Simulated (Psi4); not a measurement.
# PBE/def2-TZVP (core potential, sweep point 4) run of C2H3In (SMILES C#[C][InH2])

Aim: the vertical ionisation energy of C2H3In at PBE/def2-TZVP (core potential, sweep point 4), from 2 runs. Input form: a Python script.

The results are computed with Psi4 1.11.

4 further runs of the same task are left out: 4 set aside as unsound or not needed. Runs told in other sessions of the task aren't counted.

## Step 1: The structure to begin with

C2H3In: 6 atoms, total charge 0, spin state singlet. As SMILES, `C#[C][InH2]`. Geometry: relaxed at PBE0-D4/def2-TZVP.

Bond lengths: C1–C2 1.210 Å, C2–In3 2.097 Å, C1–H4 1.067 Å, In3–H5 1.713 Å, In3–H6 1.713 Å. Angles: C1–C2–In3 180.0°, C2–C1–H4 180.0°, C2–In3–H5 117.0°, C2–In3–H6 117.0°, H5–In3–H6 126.0°.

## Step 2: A single-point energy at PBE/def2-TZVP (core potential, sweep point 4)

job.py reads:

```python
import psi4

psi4.set_memory('1600 MB')
psi4.set_num_threads(1)
psi4.set_output_file('run.log', False)

molecule = psi4.geometry("""
0 1
C     -0.186600    -1.928000     0.015100
C     -0.070400    -0.723400     0.005900
In     0.131900     1.363900    -0.010600
H     -0.289000    -2.989600     0.023300
H      0.673500     2.081500    -1.468800
H     -0.259400     2.195500     1.435000
symmetry c1
""")

psi4.set_options({
    'basis': 'def2-TZVP',
    'reference': 'rks',
    'puream': True,
    'scf_type': 'pk',
    'dft_radial_points': 50,
    'dft_spherical_points': 194,
})

e = psi4.energy("PBE", molecule=molecule)
print('E =', round(e, 9))
```

Launch:

```bash
$ python job.py
```

run.log:

```text
[...]
    !!!  WARNING: ECP capability is in beta. Please check occupations closely.  !!!
[...]
  Running in c1 symmetry.
[...]
  Nuclear repulsion =   91.358346393140707
[...]
  Multiplicity = 1
[...]
  Nalpha       = 18
  Nbeta        = 18
[...]
    Number of basis functions: 130
[...]
   @RKS iter   1:  -267.42850937029925   -7.11579e-01   7.85261e-03 DIIS/ADIIS
[...]
   @RKS iter  10:  -267.97058595448129   -1.26625e-08   2.47725e-07 DIIS
[...]
    Orbital Energies [Eh]
    ---------------------
    Doubly Occupied:
       1A     -9.878926     2A     -9.874378     3A     -4.489499
       4A     -2.938473     5A     -2.925277     6A     -2.924915
       7A     -0.705997     8A     -0.698141     9A     -0.696661
      10A     -0.695769    11A     -0.693006    12A     -0.660346
      13A     -0.482533    14A     -0.407511    15A     -0.293756
      16A     -0.277030    17A     -0.254659    18A     -0.242210
[...]
  @RKS Final Energy:  -267.97058595448129
   => Energetics <=
    Nuclear Repulsion Energy =             91.3583463931407067
    One-Electron Energy =                -620.3091205540716828
    Two-Electron Energy =                 289.4420428957039917
    DFT Exchange-Correlation Energy =     -28.4618546892542845
    Empirical Dispersion Energy =           0.0000000000000000
    VV10 Nonlocal Energy =                  0.0000000000000000
    Total Energy =                       -267.9705859544812938
[...]
 Multipole Moments:
 ------------------------------------------------------------------------------------
     Multipole            Electronic (a.u.)      Nuclear  (a.u.)        Total (a.u.)
 ------------------------------------------------------------------------------------
 L = 1.  Multiply by 2.5417464519 to convert [e a0] to [Debye]
 Dipole X            :          3.2990508           -3.2900290            0.0090218
 Dipole Y            :         34.0867187          -33.9949526            0.0917661
 Dipole Z            :         -0.2663201            0.2657071           -0.0006130
 Magnitude           :                                                    0.0922106
[...]
```

Standard output:

```text
E = -267.970585954
```

Wall time 5.1 s (1 thread of AMD EPYC 9R45 (Zen 5), shared host); peak memory 0.84 GiB.

## Step 3: The doublet cation

calc.py reads:

```python
import psi4

psi4.set_memory(1600000000)
psi4.set_num_threads(1)
psi4.set_output_file('psi4.out', False)

geom = psi4.geometry("""
1 2
C     -0.186600    -1.928000     0.015100
C     -0.070400    -0.723400     0.005900
In     0.131900     1.363900    -0.010600
H     -0.289000    -2.989600     0.023300
H      0.673500     2.081500    -1.468800
H     -0.259400     2.195500     1.435000
symmetry c1
""")

options = {'basis': 'def2-TZVP', 'reference': 'uks', 'puream': True, 'scf_type': 'pk', 'dft_radial_points': 50, 'dft_spherical_points': 194, 'maxiter': 100}
psi4.set_options(options)

e = psi4.energy("pbe")
print(f'pbe energy: {e:.10f} Eh')
```

Launch:

```bash
$ python calc.py
```

psi4.out:

```text
[...]
    !!!  WARNING: ECP capability is in beta. Please check occupations closely.  !!!
[...]
  Running in c1 symmetry.
[...]
  Nuclear repulsion =   91.358346393140707
[...]
  Multiplicity = 2
[...]
  Nalpha       = 18
  Nbeta        = 17
[...]
    Number of basis functions: 130
[...]
   @UKS iter   1:  -267.09642650503315   -3.79496e-01   7.55750e-03 ADIIS/DIIS
[...]
   @UKS iter  13:  -267.61957746823219   -2.38927e-08   5.75871e-07 DIIS
[...]
   @S^2 Observed:                7.555236141E-01
[...]
    Orbital Energies [Eh]
    ---------------------
    Alpha Occupied:
       1A    -10.138558     2A    -10.126169     3A     -4.718242
       4A     -3.164634     5A     -3.156087     6A     -3.153955
       7A     -0.936157     8A     -0.930551     9A     -0.924226
      10A     -0.923567    11A     -0.922056    12A     -0.912379
      13A     -0.707877    14A     -0.635819    15A     -0.525737
      16A     -0.518944    17A     -0.492322    18A     -0.489721
    Alpha Virtual:
      19A     -0.298932    20A     -0.242974    21A     -0.236141
      22A     -0.197677    23A     -0.163574    24A     -0.105101
      25A     -0.103241    26A     -0.101199    27A     -0.081367
[...]
  @UKS Final Energy:  -267.61957746823219
   => Energetics <=
    Nuclear Repulsion Energy =             91.3583463931407067
    One-Electron Energy =                -611.9160088322000774
    Two-Electron Energy =                 281.1179059382121181
    DFT Exchange-Correlation Energy =     -28.1798209673849200
    Empirical Dispersion Energy =           0.0000000000000000
    VV10 Nonlocal Energy =                  0.0000000000000000
    Total Energy =                       -267.6195774682321940
  UHF NO Occupations:
  HONO-2 :   16  A 1.9989882
  HONO-1 :   17  A 1.9986146
[...]
 Multipole Moments:
 ------------------------------------------------------------------------------------
     Multipole            Electronic (a.u.)      Nuclear  (a.u.)        Total (a.u.)
 ------------------------------------------------------------------------------------
 L = 1.  Multiply by 2.5417464519 to convert [e a0] to [Debye]
 Dipole X            :          3.1860050           -3.2900290           -0.1040240
 Dipole Y            :         32.9170415          -33.9949526           -1.0779111
 Dipole Z            :         -0.2574428            0.2657071            0.0082643
 Magnitude           :                                                    1.0829504
[...]
```

The script printed:

```text
pbe energy: -267.6195774682 Eh
```

Run time: 7.2 s. Hardware: 1 thread of AMD EPYC 9R45 (Zen 5), shared host; peak memory 0.84 GiB.

## Step 4: Summary of results

At PBE/def2-TZVP (core potential, sweep point 4):

| quantity | value |
| --- | --- |
| singlet C2H3In: total energy | -267.97059 Eh |
| singlet C2H3In: dipole moment | 0.23 D |
| singlet C2H3In: HOMO energy | -6.59 eV |
| singlet C2H3In: LUMO energy | -2.74 eV |
| singlet C2H3In: HOMO–LUMO gap | 3.85 eV |
| doublet cation: total energy | -267.61958 Eh |
| doublet cation: HOMO energy (highest over α and β) | -13.17 eV |
| doublet cation: LUMO energy (lowest over α and β) | -12.47 eV |
| doublet cation: ⟨S²⟩ | 0.756 |
| vertical ionisation energy (to the doublet cation) | 9.551 eV |

Removing an electron at fixed nuclei costs 9.55 eV (922 kJ/mol). The negative HOMO energy of the first species, 6.59 eV, lies 2.96 eV below that difference.
